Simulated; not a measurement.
**Ag(CO)I (CAgIO): an energy map over bond length Ag1–C2 and bond length Ag1–I4**

A grid of calculations on Ag(CO)I (CAgIO), to see where the energy is lowest and how it rises around there.

The runs use an electronic-structure code; RKS PBE0-D4/def2-TZVP.

### Step 1. The system as given

4 atoms, charge 0, spin multiplicity 1.

Atoms are counted from 1 here; the program's logs count them from 0.

Bond lengths: Ag1–C2 1.966 Å, Ag1–I4 2.546 Å, C2–O3 1.131 Å. Angles: C2–Ag1–I4 178.7°, Ag1–C2–O3 177.1°.

Coordinates:

```xyz
4

Ag   -0.0250    0.0189   -0.6290
C    -0.0190    0.0129    1.3373
O     0.0311   -0.0244    2.4668
I     0.0129   -0.0073   -3.1751
```

### Step 2. The minimum at this level

File input.yaml:

```yaml
crystal:
  periodic: [false, false, false]
  atoms:
    - { symbol: Ag, position_ang: [-0.02503, 0.0189, -0.62905] }
    - { symbol: C, position_ang: [-0.01899, 0.01287, 1.33734] }
    - { symbol: O, position_ang: [0.03113, -0.02443, 2.46678] }
    - { symbol: I, position_ang: [0.01289, -0.00734, -3.17507] }
basis:
  gaussian: { orbitals: def2-TZVP }
hamiltonian:
  xc: pbe0
  dispersion: d4
output:
  forces: true
relax:
  f_tol: 0.003
  max_steps: 120
```

Launch:

```sh
dft run input.yaml --threads 1 --pin off --max-ram 2560MiB --backend cpu --events-out ev --progress --plain --runs-dir out
```

Output (excerpt; [...] marks lines left out):

```text
Warning: RAYON_NUM_THREADS=1 ignored (pool sized by the plan → 1); use --threads N
[...]
Functional definition: PBE0
[...]
1135 factors; their error is unknown
[...]
mean field -15184.54861097 eV, -558.0218689964 hartree, gradient 6.5e-5 eV, S^2 0.000000; 0 other end points of the search recorded, 0 dependent functions left out
[...]
reference -15184.54863995 eV, -558.0218700616 hartree; 29, 29 occupied and 123, 123 virtual orbitals, 1135 factors
relax step   1: F+E_penalty+E_count = -15184.64226291 eV  Δ(F+E_penalty+E_count) = +0.000e0 eV  max|allowed force component| = 1.618e0 eV/Å  Δτ_max = 0.0000 Å  (28 SCF iters, accepted)
[...]
relax step   5: F+E_penalty+E_count = -15184.66253534 eV  Δ(F+E_penalty+E_count) = -3.434e-4 eV  max|allowed force component| = 2.110e-3 eV/Å  Δτ_max = 0.0169 Å  (32 SCF iters, accepted)
[...]
relax step   6: F+E_penalty+E_count = -15184.66254358 eV  Δ(F+E_penalty+E_count) = -8.243e-6 eV  max|allowed force component| = 1.827e-3 eV/Å  Δτ_max = 0.0060 Å  (34 SCF iters, accepted)
1135 factors; their error is unknown
[...]
mean field -15184.56976537 eV, -558.0226464062 hartree, gradient 1.3e-5 eV, S^2 0.000000; 1 other end points of the search recorded, 0 dependent functions left out
[...]
reference -15184.56979434 eV, -558.0226474711 hartree; 29, 29 occupied and 123, 123 virtual orbitals, 1135 factors
Total energy: -15184.66257256 eV, -558.0260570075 hartree
Atom 0 at     0.000296     0.000225    -0.653712 Å, force    -0.001827     0.001343     0.000632 eV/Å
Atom 1 at     0.001988    -0.002382     1.366914 Å, force     0.001761    -0.001298     0.001483 eV/Å
Atom 2 at     0.002925    -0.003830     2.488344 Å, force    -0.000596     0.000440    -0.001632 eV/Å
Atom 3 at    -0.005209     0.005988    -3.201546 Å, force     0.000662    -0.000486    -0.000483 eV/Å
Dipole moment:     0.002166    -0.002361     1.141317 e Å
```

Run time: 47 s. Hardware: 1 thread of Arm Neoverse V1, shared host; peak memory 0.32 GiB.

Relaxation path:

```
step  energy from step 1 (eV)  largest force component (eV/Å)
   1                   0.0000                          1.6181
   2                  -0.0149                          0.3429
   3                  -0.0197                          0.0454
   4                  -0.0199                          0.0214
   5                  -0.0203                          0.0021
   6                  -0.0203                          0.0018
```

Bond lengths before and after, largest changes first:

```
  bond  before (Å)  after (Å)  change (Å)
Ag1–C2       1.966      2.021      +0.054
 C2–O3       1.131      1.121      -0.010
Ag1–I4       2.546      2.548      +0.001
```

### Step 3. Setting up the map

First coordinate, bond length Ag1–C2: 9 values from 1.738 to 2.829 Å. Second coordinate, bond length Ag1–I4: 9 values from 2.140 to 3.312 Å.

Nothing else is relaxed (all other coordinates rigid). Energies count from the relaxed molecule at the same level. Points are written as (first, second).

Of the runs on the grid, 3 are shown in the steps below; the others differ only in the two coordinates.

### Step 4. Point (1.738 Å, 2.726 Å)

File input.yaml:

```yaml
crystal:
  periodic: [false, false, false]
  atoms:
    - { symbol: Ag, position_ang: [0.000296, 0.000225, -0.653712] }
    - { symbol: C, position_ang: [0.001751, -0.002017, 1.084286] }
    - { symbol: O, position_ang: [0.002689, -0.003466, 2.205715] }
    - { symbol: I, position_ang: [-0.005594, 0.00639, -3.379699] }
basis:
  gaussian: { orbitals: def2-TZVP }
hamiltonian:
  xc: pbe0
  dispersion: d4
output:
  forces: true
```

Launch:

```sh
dft run input.yaml --threads 1 --pin off --max-ram 2560MiB --backend cpu --events-out ev --progress --plain --runs-dir out
```

Output (excerpt; [...] marks lines left out):

```text
Warning: RAYON_NUM_THREADS=1 ignored (pool sized by the plan → 1); use --threads N
[...]
[... 1 set-up line as earlier in the session ...]
[...]
1135 factors; their error is unknown
[...]
mean field -15183.81483126 eV, -557.9949030896 hartree, gradient 3.6e-5 eV, S^2 0.000000; 0 other end points of the search recorded, 0 dependent functions left out
[...]
reference -15183.81486069 eV, -557.9949041709 hartree; 29, 29 occupied and 123, 123 virtual orbitals, 1135 factors
Total energy: -15183.91001297 eV, -557.9984009527 hartree
Atom 0 at     0.000296     0.000225    -0.653712 Å, force    -0.009788     0.011965    -7.072333 eV/Å
Atom 1 at     0.001751    -0.002017     1.084286 Å, force     0.006577    -0.008296     5.130987 eV/Å
Atom 2 at     0.002689    -0.003466     2.205715 Å, force    -0.000124    -0.000396     0.719317 eV/Å
Atom 3 at    -0.005594     0.006390    -3.379699 Å, force     0.003335    -0.003273     1.222030 eV/Å
Dipole moment:     0.002198    -0.002327     1.056423 e Å
```

Wall time 6.4 s (1 thread of Arm Neoverse V1, shared host); peak memory 0.31 GiB.

Energy on the map's scale: 73 kJ/mol.

### Step 5. Point (2.692 Å, 3.312 Å)

File input.yaml:

```yaml
crystal:
  periodic: [false, false, false]
  atoms:
    - { symbol: Ag, position_ang: [0.000296, 0.000225, -0.653712] }
    - { symbol: C, position_ang: [0.00255, -0.003248, 2.038284] }
    - { symbol: O, position_ang: [0.003487, -0.004697, 3.159714] }
    - { symbol: I, position_ang: [-0.00686, 0.007716, -3.965696] }
basis:
  gaussian: { orbitals: def2-TZVP }
hamiltonian:
  xc: pbe0
  dispersion: d4
output:
  forces: true
```

Launch:

```sh
dft run input.yaml --threads 1 --pin off --max-ram 2560MiB --backend cpu --events-out ev --progress --plain --runs-dir out
```

Output (excerpt; [...] marks lines left out):

```text
Warning: RAYON_NUM_THREADS=1 ignored (pool sized by the plan → 1); use --threads N
[...]
[... 1 set-up line as earlier in the session ...]
[...]
1135 factors; their error is unknown
[...]
mean field -15182.96766118 eV, -557.9637701632 hartree, gradient 2.2e-5 eV, S^2 0.000000; 0 other end points of the search recorded, 0 dependent functions left out
[...]
reference -15182.96769211 eV, -557.9637712999 hartree; 29, 29 occupied and 123, 123 virtual orbitals, 1135 factors
Total energy: -15183.04864144 eV, -557.9667461329 hartree
Atom 0 at     0.000296     0.000225    -0.653712 Å, force    -0.003475     0.003315    -1.131794 eV/Å
Atom 1 at     0.002550    -0.003248     2.038284 Å, force     0.000127     0.000016    -0.161581 eV/Å
Atom 2 at     0.003487    -0.004697     3.159714 Å, force    -0.000482     0.000652    -0.440820 eV/Å
Atom 3 at    -0.006860     0.007716    -3.965696 Å, force     0.003830    -0.003983     1.734196 eV/Å
Dipole moment:     0.003715    -0.004018     1.909924 e Å
```

Wall time 5.6 s (1 thread of Arm Neoverse V1, shared host); peak memory 0.3 GiB.

On the map this point reads 156 kJ/mol.

### Step 6. Point (2.011 Å, 2.580 Å)

File input.yaml:

```yaml
crystal:
  periodic: [false, false, false]
  atoms:
    - { symbol: Ag, position_ang: [0.000296, 0.000225, -0.653712] }
    - { symbol: C, position_ang: [0.00198, -0.00237, 1.357285] }
    - { symbol: O, position_ang: [0.002917, -0.003818, 2.478715] }
    - { symbol: I, position_ang: [-0.005279, 0.00606, -3.2337] }
basis:
  gaussian: { orbitals: def2-TZVP }
hamiltonian:
  xc: pbe0
  dispersion: d4
output:
  forces: true
```

Launch:

```sh
dft run input.yaml --threads 1 --pin off --max-ram 2560MiB --backend cpu --events-out ev --progress --plain --runs-dir out
```

Output (excerpt; [...] marks lines left out):

```text
Warning: RAYON_NUM_THREADS=1 ignored (pool sized by the plan → 1); use --threads N
[...]
[... 1 set-up line as earlier in the session ...]
[...]
1135 factors; their error is unknown
[...]
mean field -15184.56480754 eV, -558.0224642093 hartree, gradient 4.0e-5 eV, S^2 0.000000; 0 other end points of the search recorded, 0 dependent functions left out
[...]
reference -15184.56483658 eV, -558.0224652766 hartree; 29, 29 occupied and 123, 123 virtual orbitals, 1135 factors
Total energy: -15184.65738982 eV, -558.0258665454 hartree
Atom 0 at     0.000296     0.000225    -0.653712 Å, force    -0.002485     0.002076    -0.375088 eV/Å
Atom 1 at     0.001980    -0.002370     1.357285 Å, force     0.001792    -0.001367     0.077927 eV/Å
Atom 2 at     0.002917    -0.003818     2.478715 Å, force    -0.000577     0.000420     0.005005 eV/Å
Atom 3 at    -0.005279     0.006060    -3.233700 Å, force     0.001271    -0.001130     0.292156 eV/Å
Dipole moment:     0.002218    -0.002413     1.161952 e Å
```

It took 6.6 s on 1 thread of Arm Neoverse V1, shared host; peak memory 0.31 GiB.

That is 0.5 kJ/mol from the zero.

### Step 7. The map

81 points were computed. Energies in kJ/mol, from the relaxed molecule at the same level:

```csv
"bond length Ag1–I4 (Å) ↓, bond length Ag1–C2 (Å) →",1.738,1.874,2.011,2.147,2.283,2.420,2.556,2.692,2.829
3.312,179,129,115,117,126,137,147,156,163
3.166,150,101,87,90,100,111,122,131,139
3.019,121,72,59,63,73,85,96,106,114
2.873,94,46,33,38,49,61,72,82,90
2.726,73,24,12,17,28,41,53,63,72
2.580,62,13,1,6,17,30,43,53,62
2.433,71,20,7,12,24,37,50,61,70
2.287,114,61,46,51,62,75,88,99,108
2.140,218,160,143,145,156,169,181,192,201
```

The dipole moment (D) at each point:

```tsv
bond length Ag1–I4 (Å) ↓, bond length Ag1–C2 (Å) →	1.738	1.874	2.011	2.147	2.283	2.420	2.556	2.692	2.829
3.312	7.9	8.5	8.9	9.2	9.4	9.4	9.3	9.2	9.0
3.166	7.2	7.8	8.3	8.6	8.8	8.8	8.8	8.6	8.5
3.019	6.5	7.1	7.6	7.9	8.1	8.2	8.2	8.1	7.9
2.873	5.8	6.4	6.9	7.3	7.5	7.6	7.6	7.5	7.4
2.726	5.1	5.7	6.2	6.6	6.9	7.0	7.0	7.0	6.9
2.580	4.4	5.0	5.6	6.0	6.3	6.4	6.5	6.5	6.4
2.433	3.8	4.4	5.0	5.4	5.7	5.9	6.0	6.0	5.9
2.287	3.2	3.9	4.5	4.9	5.3	5.5	5.6	5.6	5.5
2.140	2.8	3.4	4.0	4.5	4.9	5.1	5.2	5.2	5.2
```

### Step 8. Results

| quantity | value |
| --- | --- |
| lowest point | (2.011 Å, 2.580 Å), 0.5 kJ/mol |
| highest computed point | (1.738 Å, 2.140 Å), 217 kJ/mol above the lowest |
| dipole moment (D) | 2.8 at (1.738 Å, 2.140 Å) to 9.4 at (2.420 Å, 3.312 Å); 5.6 at the lowest point |
| time for the whole task | 9.3 min on 1 thread, shared host |

In words: The lowest computed point is at (2.011 Å, 2.580 Å), 0.5 kJ/mol from the relaxed molecule at the same level. It is the only kind of minimum in the scanned range. The highest computed point, (1.738 Å, 2.140 Å), lies 217 kJ/mol above the lowest. Round the minimum the two coordinates are nearly uncoupled.
